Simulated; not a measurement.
# Sn2SeS: a trial structure relaxed

Where does this trial cell of Sn2SeS go when cell and atoms are let free, and does the end survive a random kick?

Method: DFT PBE, scalar-relativistic, plane waves, PAW.

1 further run of the same task is left out (it didn't finish). Runs told in other sessions of the task aren't counted.

### 1 Starting point

Symmetry: P2_1/m, No. 11, monoclinic system. The conventional cell has a = 4.550 Å, b = 4.112 Å, c = 11.562 Å, α = 90.00°, β = 90.31°, γ = 90.00°. Sn (site symmetry m) has 2 S at 2.70 Å and 1 Se at 2.79 Å in its first shell of neighbours. Sn (site symmetry m) has 1 S at 2.66 Å and 2 Se at 2.81 Å in its first shell of neighbours. Se (site symmetry m) has 3 Sn at 2.79 to 2.81 Å in its first shell of neighbours. Around S (site symmetry m) lie 3 Sn at 2.66 to 2.70 Å.

As a file:

```xyz
8
Lattice="4.5503 0.0000 0.0000 0.0000 4.1118 0.0000 -0.0621 0.0000 11.5616" Properties=species:S:1:pos:R:3 pbc="T T T"
Sn    2.8869    1.0279    7.0926
Sn    0.4506    3.0838   10.0776
Sn    4.0376    1.0279    1.4840
Sn    1.6013    3.0838    4.4691
Se    2.1451    3.0838    1.7340
Se    2.3430    1.0279    9.8276
S     4.4453    1.0279    4.1138
S     0.0429    3.0838    7.4478
```

The start is the relaxed end of an invented cell (made as: elements ordered on the sites of the SnS type, S/Se on S (P2_1/m, No. 11)), taken up again for a closer look.

### 2 A first look at the guess

input.yaml reads:

```yaml
crystal:
  lattice:
    - [4.550278, 0.0, 0.0]
    - [0.0, 4.111771, 0.0]
    - [-0.0621248, 0.0, 11.5616401]
  atoms:
    - { symbol: Sn, position: [0.642816, 0.25, 0.613457] }
    - { symbol: Sn, position: [0.110928, 0.75, 0.871641] }
    - { symbol: Sn, position: [0.889072, 0.25, 0.128359] }
    - { symbol: Sn, position: [0.357184, 0.75, 0.386543] }
    - { symbol: Se, position: [0.473478, 0.75, 0.149981] }
    - { symbol: Se, position: [0.526522, 0.25, 0.850019] }
    - { symbol: S, position: [0.981785, 0.25, 0.355817] }
    - { symbol: S, position: [0.018215, 0.75, 0.644183] }
basis:
  ecutwfc: 420
kpoints:
  mp_grid: { grid: [4, 4, 2] }
hamiltonian:
  xc: pbe
scf:
  occupations: { method: gaussian, width: 0.1 }
  lower_state_search: "off"
output:
  forces: true
  stress: true
  eigenvalues: true
```

The run is started by

```sh
> dft run input.yaml --threads 4 --pin off --max-ram 8192MiB --backend cpu --events-out ev --progress --plain --runs-dir out
```

The program printed:

```text
[... 36 lines left out ...]
SCF 1 converged in 7 iterations: F = -36842.690105 eV  dr2 = 9.83e-9
SCF converged after 7 iterations
Free energy (F): -36842.690105 eV
Harris-Foulkes:  -36842.690105 eV  (|F-HF|=2.07e-9)
Internal energy: -36842.690105 eV  (E = F + TS)
E sigma→0 (E₀):  -36842.690105 eV
Fermi energy:    8.335273 eV
--- Per-component energies (eV) ---
  E_band       = -1221.462063
  E_kinetic    = 1188.430407
  E_local      = -9759.801182  (includes V_loc(G=0)·N_el)
  E_nonlocal   = -1265.343283
  E_hartree    = 5172.848112
  E_xc         = -1933.694015
  E_vxc        = -754.943990  (∫ρ·V_xc dr)
  E_paw        = -21557.664619  (= ΣΔE_a)
  E_vpaw       = -975.502358  (= ΣTr[D̂ρ^β])
  E_aug_tail   = -0.001177  (compensation charges beyond the density's cutoff)
  E_ewald      = -8687.464347
  E_smearing   = -0.000000  (= −TS)
  E_closure    = 0.000000  (closes the sum)
  Σ components = -36842.690105   (vs F -36842.690105, Δ=0.00e0)
--- Forces (eV/Å), atoms counted from 1 ---
  atom   1  Sn     0.01038809    -0.00000000     0.02286672
  atom   2  Sn     0.00951410    -0.00000000    -0.03671030
  atom   3  Sn    -0.00951410     0.00000000     0.03671030
  atom   4  Sn    -0.01038809     0.00000000    -0.02286672
  atom   5  Se     0.02149521    -0.00000000    -0.01585104
  atom   6  Se    -0.02149521     0.00000000     0.01585104
  atom   7  S      0.01020947    -0.00000000    -0.01472291
  atom   8  S     -0.01020947     0.00000000     0.01472291
  max |Σ_I F_I| component: 1.73e-18 eV/Å
--- Stress (GPa, compression-positive) ---
       -0.304949      -0.000000       0.020874
       -0.000000       0.107212       0.000000
        0.020874       0.000000       0.182655
  P = ⅓ Tr σ = -0.0050 GPa (-0.050 kbar)
--- Band table (eV; the first three rows and the last of 18) ---
  k-point 0: bands = ["-39.4229", "-39.4229", "-39.4216", "-39.4215", "-39.3970", "-39.3969", "-39.3869", "-39.3868", "-39.3815", "-39.3815", "-13.4760", "-13.4697", "-13.4591", "-13.4552", "-13.4432", "-13.4400", "-13.4360", "-13.4350", "-13.4292", "-13.4245", "-13.4214", "-13.4071", "-13.4042", "-13.4040", "-13.4017", "-13.3979", "-13.3909", "-13.3732", "-13.3731", "-13.3700", "-5.6726", "-5.3901", "-4.6454", "-4.2398", "0.7624", "1.6794", "2.4993", "2.9011", "3.1751", "4.5020", "4.6070", "4.7115", "4.8713", "5.0047", "5.7432", "5.9087", "6.2347", "6.6716", "7.0563", "7.3825", "8.8358", "10.3456", "10.5948", "10.9723", "11.1741", "11.3666", "11.6516", "12.3971", "12.5913"]
  k-point 1: bands = ["-39.4229", "-39.4229", "-39.4216", "-39.4215", "-39.3970", "-39.3969", "-39.3869", "-39.3868", "-39.3815", "-39.3815", "-13.4755", "-13.4700", "-13.4591", "-13.4552", "-13.4419", "-13.4410", "-13.4399", "-13.4309", "-13.4296", "-13.4238", "-13.4223", "-13.4073", "-13.4052", "-13.4037", "-13.4008", "-13.3996", "-13.3885", "-13.3735", "-13.3730", "-13.3706", "-5.5571", "-5.5546", "-4.4579", "-4.3789", "0.9652", "1.1905", "2.8176", "2.8458", "3.8013", "3.8095", "4.6800", "4.8664", "5.0299", "5.0610", "5.7511", "5.8615", "5.9497", "6.0922", "7.2286", "7.2376", "10.1917", "10.2242", "10.5738", "10.5772", "11.5270", "11.6734", "11.7016", "11.8475", "12.3644"]
  k-point 2: bands = ["-39.4229", "-39.4229", "-39.4215", "-39.4215", "-39.3970", "-39.3969", "-39.3869", "-39.3869", "-39.3815", "-39.3814", "-13.4676", "-13.4670", "-13.4601", "-13.4593", "-13.4425", "-13.4370", "-13.4353", "-13.4300", "-13.4286", "-13.4241", "-13.4226", "-13.4120", "-13.4055", "-13.4051", "-13.3990", "-13.3952", "-13.3899", "-13.3805", "-13.3706", "-13.3674", "-5.3482", "-5.1109", "-4.5172", "-4.2398", "0.4308", "1.1104", "1.7045", "1.9540", "3.4331", "4.5367", "4.8832", "4.9345", "5.1239", "5.2332", "5.9484", "6.0014", "6.2309", "7.0474", "7.0691", "7.4522", "9.0317", "9.1914", "10.1384", "10.4330", "10.5592", "10.9128", "11.1361", "11.5812", "12.0882"]
  k-point 17: bands = ["-39.4229", "-39.4229", "-39.4214", "-39.4214", "-39.3969", "-39.3969", "-39.3869", "-39.3869", "-39.3814", "-39.3814", "-13.4783", "-13.4783", "-13.4539", "-13.4539", "-13.4467", "-13.4467", "-13.4348", "-13.4348", "-13.4221", "-13.4221", "-13.4132", "-13.4132", "-13.4033", "-13.4033", "-13.3934", "-13.3934", "-13.3841", "-13.3841", "-13.3669", "-13.3669", "-4.4615", "-4.4615", "-4.3844", "-4.3844", "1.0524", "1.0524", "1.2847", "1.2847", "3.4774", "3.4774", "3.5696", "3.5696", "4.1898", "4.1898", "4.4169", "4.4169", "6.1232", "6.1232", "6.5281", "6.5281", "10.4032", "10.4032", "10.4635", "10.4635", "12.0933", "12.0933", "12.3484", "12.3484", "13.8735"]
```

Wall time 3.1 s (4 threads of Arm Neoverse V1, shared host); peak memory 0.71 GiB.

From the probe: pressure 0.0 GPa, largest force 0.04 eV/Å, gap on this mesh 1.00 eV. The relaxation goes to the converged mesh at once.

### 3 Relaxation on the finer mesh

Changes to input.yaml since step 2:

```diff
@@ -17,3 +17,3 @@
 kpoints:
-  mp_grid: { grid: [4, 4, 2] }
+  mp_grid: { grid: [6, 8, 4] }
 hamiltonian:
@@ -21,4 +21,3 @@
 scf:
-  occupations: { method: gaussian, width: 0.1 }
-  lower_state_search: "off"
+  occupations: { method: gaussian, width: 0.02 }
 output:
@@ -27 +26,6 @@
   eigenvalues: true
+relax:
+  adjacent_minimum: "off"
+  f_tol: 0.01
+  max_steps: 80
+  cell: { stress_tol: 0.05 }
```

The run is started by

```sh
> dft run input.yaml --threads 4 --pin off --max-ram 8192MiB --backend cpu --events-out ev --progress --plain --runs-dir out
```

The program printed:

```text
Warning: RAYON_NUM_THREADS=4 ignored (pool sized by the plan → 4); use --threads N
Engine: dft, aarch64-unknown-linux-gnu
Pseudopotentials: kind: paw
Pseudopotential: Sn, paw, valence charge 14, recommended cutoff 420 eV (normal), Sn.paw
Pseudopotential: Se, paw, valence charge 16, recommended cutoff 420 eV (normal), Se.paw
Pseudopotential: S, paw, valence charge 6, recommended cutoff 420 eV (normal), S.paw
Functional definition: PBE
  parameter kappa = 0.804
  parameter beta = 0.06672455060314922
  exchange = pbe_x(kappa = kappa, mu = beta*pi^2/3)
  correlation = pbe_c(beta = beta)
Crystal: 8 atoms, lattice volume = 216.315 Å³
Basis set: ecut = 420 eV, 4229 PW (Γ), exchange–correlation on 64×60×160 points (8 copies of the dense FFT grid, shifted against one another)
Bands: 60, of which v1, the nominal top of the filled ones, is band 50 counted from 1 (49 counted from 0)
Symmetry: 4 space group operations
Space group: P21/m (ITA 11), of the structure as read, at distance tolerance 6.0e-5 Å
k-points: 70 of 192
Non-local potential: Sn, projectors of the file, l = 0: 2, l = 1: 2, l = 2: 2, l = 3: 2
Non-local potential: Se, projectors of the file, l = 0: 2, l = 1: 2, l = 2: 3, l = 3: 1
Non-local potential: S, projectors of the file, l = 0: 2, l = 1: 2, l = 2: 2
PAW form: soft (Blöchl's): semilocal exchange-correlation on the pseudo side does not see the compensation charge
PAW one-centre angular grid: Sn, 590 points (default); XC on 64 Gauss nodes
PAW one-centre angular grid: Se, 590 points (default); XC on 64 Gauss nodes
PAW one-centre angular grid: S, 110 points (default); XC on 64 Gauss nodes
Initial density: superposition of atomic densities (neutral atoms: chi_scale 0, normalization atom), corrected by the library's trained network
Initial wavefunctions: pseudopotential atomic-orbital guess
Functional: x = pbe(κ = 0.804, μ = 0.2195149727645171), c = pbe(β = 0.06672455060314922)
SCF iter   1: F=—  HF=-36842.680263 eV  |F-HF|=—  |Δ(HF+E_count)|=         —  Δρ=1.70e-3  dr2=2.23e-2  ethr=1.77e-3  ⟨swp⟩=6.8  Hψ=16316  notcnv=0  defer=4
preconditioner: auto → Resta (q_TF=auto, 2.399 Å⁻¹)  ε∞=2.9  [insulator: Δε(μ)=0.746 eV  Ē_g=16.348 eV  σ=0.020 eV  W_gap=1.00  n_scr=56 (ndim 8)  ℏωp=22.6 eV  f_vac=0.000  D(μ)=0.00/eV (n_scr^D=0)  ε∞_Penn≈2.9]
SCF iter   2: F=—  HF=-36842.675365 eV  |F-HF|=—  |Δ(HF+E_count)|=   4.90e-3  Δρ=7.51e-4  dr2=1.76e-3  ethr=2.23e-5  ⟨swp⟩=3.8  Hψ=8264  notcnv=0  defer=265
SCF iter   3: F=—  HF=-36842.675456 eV  |F-HF|=—  |Δ(HF+E_count)|=   9.10e-5  Δρ=3.07e-4  dr2=2.98e-4  ethr=1.76e-6  ⟨swp⟩=3.0  Hψ=7474  notcnv=0  defer=265
SCF iter   4: F=—  HF=-36842.675537 eV  |F-HF|=—  |Δ(HF+E_count)|=   8.11e-5  Δρ=9.62e-5  dr2=2.28e-5  ethr=2.98e-7  ⟨swp⟩=2.0  Hψ=5111  notcnv=0  defer=265
SCF iter   5: F=—  HF=-36842.675336 eV  |F-HF|=—  |Δ(HF+E_count)|=   2.01e-4  Δρ=2.48e-5  dr2=1.49e-6  ethr=2.28e-8  ⟨swp⟩=2.0  Hψ=7435  notcnv=0  defer=265
SCF iter   6: F=—  HF=-36842.675336 eV  |F-HF|=—  |Δ(HF+E_count)|=   2.73e-7  Δρ=1.00e-5  dr2=2.39e-7  ethr=1.49e-9  ⟨swp⟩=2.0  Hψ=7435  notcnv=0  defer=265
SCF iter   7: F=-36842.675336 eV  HF=-36842.675336 eV  |F-HF|=9.75e-10  |Δ(HF+E_count)|=   1.82e-7  Δρ=2.18e-6  dr2=1.39e-8  ethr=1.00e-10  ⟨swp⟩=9.9  Hψ=17213  notcnv=0
SCF 1 converged in 7 iterations: F = -36842.675336 eV  dr2 = 1.39e-8
relax step   1: F+E_penalty+E_count = -36842.67533610 eV  Δ(F+E_penalty+E_count) = +0.000e0 eV  max|allowed force component| = 2.097e-3 eV/Å  Δτ_max = 0.0000 Å  P = +0.004 GPa  Ω = 216.315 Å³  (7 SCF iters, dr2 threshold 1.00e-7 eV, accepted)
Initial density: handed on by an earlier stage of this run
Initial wavefunctions: pseudopotential atomic-orbital guess (no wavefunctions were taken with the density)
iter 1 solved again at ethr=3.77e-7 eV; its pass at ethr=3.10e-3 eV (dr2=3.77e-4 eV) is discarded
SCF iter   1: F=—  HF=-36842.675549 eV  |F-HF|=—  |Δ(HF+E_count)|=         —  Δρ=2.59e-6  dr2=1.76e-8  ethr=3.77e-7  ⟨swp⟩=3.1  Hψ=26422  notcnv=0
eigensolver tolerance schedule: the retry pair's looser diagonalisation over-reported the residual by 21454.03 of it (diagonalisation noise at an unbounded share of the residual, at the tolerance the schedule requests for it); recorded, not acted on — ethr = c·dr2/N_el stays at c = 1.0e-1
preconditioner: auto → Resta (q_TF=auto, 2.399 Å⁻¹)  ε∞=2.9  [insulator: Δε(μ)=0.731 eV  Ē_g=16.349 eV  σ=0.020 eV  W_gap=1.00  n_scr=56 (ndim 8)  ℏωp=22.6 eV  f_vac=0.000  D(μ)=0.00/eV (n_scr^D=0)  ε∞_Penn≈2.9]
SCF iter   2: F=—  HF=-36842.675336 eV  |F-HF|=—  |Δ(HF+E_count)|=   2.13e-4  Δρ=1.55e-6  dr2=5.53e-9  ethr=1.76e-11  ⟨swp⟩=4.0  Hψ=11367  notcnv=0
SCF iter   3: F=—  HF=-36842.675336 eV  |F-HF|=—  |Δ(HF+E_count)|=   1.68e-9  Δρ=8.01e-7  dr2=1.71e-9  ethr=5.53e-12  ⟨swp⟩=2.9  Hψ=7415  notcnv=0
SCF iter   4: F=—  HF=-36842.675336 eV  |F-HF|=—  |Δ(HF+E_count)|=   1.66e-9  Δρ=2.00e-7  dr2=1.34e-10  ethr=1.71e-12  ⟨swp⟩=2.0  Hψ=5544  notcnv=0
iter 5 did not close the SCF: its close was put off for the readings that it lacked (scf_convergence_deferred on its scf_iter line)
SCF iter   5: F=-36842.675336 eV  HF=-36842.675336 eV  |F-HF|=2.91e-11  |Δ(HF+E_count)|=  1.60e-10  Δρ=9.65e-8  dr2=2.87e-11  ethr=1.00e-12  ⟨swp⟩=1.9  Hψ=4561  notcnv=0
SCF iter   6: F=-36842.675336 eV  HF=-36842.675336 eV  |F-HF|=0.00e0  |Δ(HF+E_count)|=  7.28e-12  Δρ=5.99e-8  dr2=8.20e-12  ethr=1.00e-12  ⟨swp⟩=3.1  Hψ=13286  notcnv=0
SCF 2 converged in 6 iterations: F = -36842.675336 eV  dr2 = 8.20e-12
relax step   2: F+E_penalty+E_count = -36842.67533611 eV  Δ(F+E_penalty+E_count) = -6.978e-9 eV  max|allowed force component| = 2.105e-3 eV/Å  Δτ_max = 0.0000 Å  P = +0.004 GPa  Ω = 216.315 Å³  stress off target by 9.35e-3 GPa  SCF on the basis re-selected at this cell (its energy is not comparable with the rows above)  (6 SCF iters)
basis re-selected at this cell: Δ(F+E_penalty+E_count) = -6.978e-9 eV, ΔP = -0.000 GPa vs the last step (what re-selecting the basis moved, of the pressure what is left beyond the Pulay correction that the steps carried, after the strain that the cell walked since its last selection, with what the two solves' SCF thresholds leave and, on support functions, any second-order correction that the steps lacked; it is no measure of the basis error at this ecutwfc). This SCF's stress stands 9.35e-3 GPa from its target on what of the cell is left free (relax.cell.stress_tol is 5.00e-2 GPa) and its largest allowed force component is 2.11e-3 eV/Å (relax.f_tol is 1.00e-2 eV/Å): within both
SCF converged after 6 iterations
Free energy (F): -36842.675336 eV
Harris-Foulkes:  -36842.675336 eV  (|F-HF|=0.00e0)
Internal energy: -36842.675336 eV  (E = F + TS)
E sigma→0 (E₀):  -36842.675336 eV
Fermi energy:    8.204640 eV
--- Per-component energies (eV) ---
  E_band       = -1221.319627
  E_kinetic    = 1188.529800
  E_local      = -9759.967446  (includes V_loc(G=0)·N_el)
  E_nonlocal   = -1265.372095
  E_hartree    = 5172.977506
  E_xc         = -1933.716018
  E_vxc        = -754.972860  (∫ρ·V_xc dr)
  E_paw        = -21557.661560  (= ΣΔE_a)
  E_vpaw       = -975.490917  (= ΣTr[D̂ρ^β])
  E_aug_tail   = -0.001177  (compensation charges beyond the density's cutoff)
  E_ewald      = -8687.464347
  E_smearing   = -0.000000  (= −TS)
  E_closure    = 0.000000  (closes the sum)
  Σ components = -36842.675336   (vs F -36842.675336, Δ=0.00e0)
--- Forces (eV/Å), atoms counted from 1 ---
  atom   1  Sn    -0.00107187    -0.00000000     0.00057348
  atom   2  Sn     0.00210519    -0.00000000    -0.00071314
  atom   3  Sn    -0.00210519     0.00000000     0.00071314
  atom   4  Sn     0.00107187     0.00000000    -0.00057348
  atom   5  Se     0.00057503    -0.00000000     0.00023376
  atom   6  Se    -0.00057503     0.00000000    -0.00023376
  atom   7  S      0.00023468    -0.00000000    -0.00041143
  atom   8  S     -0.00023468     0.00000000     0.00041143
  max |Σ_I F_I| component: 2.17e-19 eV/Å
--- Stress (GPa, compression-positive) ---
        0.001597      -0.000000       0.006516
       -0.000000       0.005293       0.000000
        0.006516       0.000000       0.003875
  P = ⅓ Tr σ = 0.0036 GPa (0.036 kbar)
--- Band table (eV; the first three rows and the last of 70) ---
  k-point 0: bands = ["-39.4160", "-39.4159", "-39.4148", "-39.4148", "-39.3926", "-39.3925", "-39.3827", "-39.3827", "-39.3778", "-39.3778", "-13.4833", "-13.4781", "-13.4685", "-13.4650", "-13.4509", "-13.4478", "-13.4418", "-13.4297", "-13.4235", "-13.4171", "-13.4162", "-13.4140", "-13.4128", "-13.3989", "-13.3961", "-13.3935", "-13.3897", "-13.3644", "-13.3643", "-13.3621", "-5.6717", "-5.3890", "-4.6447", "-4.2390", "0.7625", "1.6792", "2.5025", "2.9019", "3.1746", "4.5042", "4.6050", "4.7151", "4.8715", "5.0029", "5.7451", "5.9120", "6.2363", "6.6744", "7.0564", "7.3824", "8.8369", "10.3397", "10.5906", "10.9744", "11.1770", "11.3661", "11.6512", "12.3970", "12.5949", "12.7819"]
  k-point 1: bands = ["-39.4160", "-39.4159", "-39.4148", "-39.4148", "-39.3926", "-39.3925", "-39.3828", "-39.3827", "-39.3778", "-39.3778", "-13.4831", "-13.4782", "-13.4685", "-13.4651", "-13.4506", "-13.4477", "-13.4426", "-13.4291", "-13.4236", "-13.4168", "-13.4163", "-13.4144", "-13.4127", "-13.3993", "-13.3962", "-13.3934", "-13.3891", "-13.3644", "-13.3643", "-13.3623", "-5.6405", "-5.4462", "-4.5723", "-4.2857", "0.8313", "1.4416", "2.6935", "2.8853", "3.3372", "4.2694", "4.6341", "4.8322", "4.9391", "4.9963", "5.8305", "5.8340", "6.1850", "6.2717", "7.1160", "7.3222", "9.4409", "10.2894", "10.5030", "10.9567", "11.3444", "11.4259", "11.7008", "12.0725", "12.7183", "12.9038"]
  k-point 2: bands = ["-39.4160", "-39.4160", "-39.4148", "-39.4148", "-39.3926", "-39.3925", "-39.3828", "-39.3827", "-39.3778", "-39.3778", "-13.4830", "-13.4783", "-13.4685", "-13.4651", "-13.4504", "-13.4477", "-13.4434", "-13.4285", "-13.4238", "-13.4164", "-13.4164", "-13.4149", "-13.4126", "-13.3997", "-13.3963", "-13.3932", "-13.3885", "-13.3644", "-13.3643", "-13.3624", "-5.5551", "-5.5546", "-4.4563", "-4.3788", "0.9634", "1.1932", "2.8180", "2.8480", "3.8011", "3.8100", "4.6770", "4.8662", "5.0325", "5.0642", "5.7546", "5.8635", "5.9500", "6.0949", "7.2289", "7.2377", "10.1866", "10.2214", "10.5755", "10.5781", "11.5245", "11.6745", "11.7014", "11.8514", "12.3637", "12.6740"]
  k-point 69: bands = ["-39.4160", "-39.4160", "-39.4147", "-39.4147", "-39.3926", "-39.3926", "-39.3827", "-39.3827", "-39.3777", "-39.3777", "-13.4878", "-13.4878", "-13.4612", "-13.4612", "-13.4481", "-13.4481", "-13.4360", "-13.4360", "-13.4289", "-13.4289", "-13.4078", "-13.4078", "-13.3996", "-13.3996", "-13.3948", "-13.3948", "-13.3774", "-13.3774", "-13.3582", "-13.3582", "-4.4576", "-4.4576", "-4.3858", "-4.3858", "1.0466", "1.0466", "1.2877", "1.2877", "3.4790", "3.4790", "3.5744", "3.5744", "4.1912", "4.1912", "4.4159", "4.4159", "6.1256", "6.1256", "6.5286", "6.5286", "10.4052", "10.4052", "10.4621", "10.4621", "12.0926", "12.0926", "12.3505", "12.3505", "13.8729", "13.8729"]
--- Relaxed structure (1 steps of the walk, 1 accepted, 1 SCFs on fresh bases) ---
  F+E_penalty+E_count = -36842.67533611 eV   max|allowed force component| = 2.105e-3 eV/Å   (the final SCF, on the basis selected at the relaxed cell)
  cell:  # Å, volume = 216.3148 Å³
    - [4.550278, 0.0, 0.0]
    - [0.0, 4.111771, 0.0]
    - [-0.0621248, 0.0, 11.5616401]
  atoms:
    - { symbol: Sn, position: [0.642816, 0.24999999999999997, 0.613457] }
    - { symbol: Sn, position: [0.110928, 0.7499999999999999, 0.871641] }
    - { symbol: Sn, position: [0.8890719999999999, 0.24999999999999997, 0.128359] }
    - { symbol: Sn, position: [0.357184, 0.7499999999999999, 0.3865430000000001] }
    - { symbol: Se, position: [0.4734779999999999, 0.7499999999999999, 0.149981] }
    - { symbol: Se, position: [0.5265219999999999, 0.24999999999999997, 0.850019] }
    - { symbol: S, position: [0.981785, 0.24999999999999997, 0.355817] }
    - { symbol: S, position: [0.018214999999999995, 0.7499999999999999, 0.644183] }
```

It took 27 s on 4 threads of Arm Neoverse V1, shared host; peak memory 1 GiB.

The steps of the relaxation:

```csv
step,E - E(step 1) (eV/cell),largest force component (eV/Å),pressure (GPa),volume (Å³)
1,0.0000,0.0021,0.00,216.31
2,0.0000,0.0021,0.00,216.31
```

Step 1 is the start. Step 2 repeats the geometry before it on a plane-wave basis chosen anew for that cell, so its energy need not be comparable with the rows above.

|  | before | after | change |
| --- | --- | --- | --- |
| a (Å) | 4.550 | 4.550 | 0.0 % |
| b (Å) | 4.112 | 4.112 | 0.0 % |
| c (Å) | 11.562 | 11.562 | 0.0 % |
| volume (Å³/atom) | 27.04 | 27.04 | 0.0 % |
| shortest distance (Å) | 2.661 | 2.661 | 0.0 % |
| space group (0.01 Å) | P2_1/m | P2_1/m | same |

The run keeps the 4 symmetry operations of the start, so it could not have lowered the symmetry.

[end of part 1 of 4]
